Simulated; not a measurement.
# B2SbI3: the cost of one run

Computed with an electronic-structure code (DFT PBE, scalar-relativistic, plane waves, PAW, unless a step's input says otherwise).

**1. The starting structure**

The structure is hexagonal, space group P-6m2 (No. 187). Conventional cell: a = 4.679 Å, b = 4.679 Å, c = 10.843 Å, α = 90.00°, β = 90.00°, γ = 120.00°. Around B (site symmetry 3m) lie 3 I at 2.28 Å. Around Sb (site symmetry -6m2) lie 6 I at 2.34 Å. I (site symmetry mm2) has 4 I at 2.24 to 2.44 Å and 2 B at 2.28 Å and 2 Sb at 2.34 Å as nearest neighbours.

Coordinates:

```
CELL_PARAMETERS angstrom
4.67866 0.00000 0.00000
-2.33933 4.05184 0.00000
0.00000 0.00000 10.84345
ATOMIC_POSITIONS crystal
B 0.00000 0.00000 0.16494
B 0.00000 0.00000 0.83506
Sb 0.66667 0.33333 0.00000
I 0.17358 0.82642 0.00000
I 0.17358 0.34716 0.00000
I 0.65284 0.82642 0.00000
```

The cell is invented: random cell by space group and Wyckoff sites (P-6m2, No. 187). Its size is a rough estimate.

**2. Probe: one point on a coarse mesh**

The input, input.yaml:

```yaml
crystal:
  lattice:
    - [4.67866323, 0.0, 0.0]
    - [-2.33933161, 4.05184121, 0.0]
    - [0.0, 0.0, 10.84345308]
  atoms:
    - { symbol: B, position: [0.0, 0.0, 0.16493646] }
    - { symbol: B, position: [0.0, 0.0, 0.83506354] }
    - { symbol: Sb, position: [0.66666667, 0.33333333, 0.0] }
    - { symbol: I, position: [0.17358079, 0.82641921, 0.0] }
    - { symbol: I, position: [0.17358079, 0.34716158, 0.0] }
    - { symbol: I, position: [0.65283842, 0.82641921, 0.0] }
basis:
  ecutwfc: 420
kpoints:
  mp_grid: { grid: [6, 6, 2] }
hamiltonian:
  xc: pbe
scf:
  occupations: { method: gaussian, width: 0.1 }
  lower_state_search: "off"
output:
  forces: true
  stress: true
  eigenvalues: true
```

Command:

```sh
dft run input.yaml --threads 1 --pin off --max-ram 2560MiB --backend cpu --events-out ev --progress --plain --runs-dir out
```

What time and memory should one allow on 1 thread of Intel Xeon at 2.70GHz, shared host?

About 11 s, with a peak of 0.46 GiB.
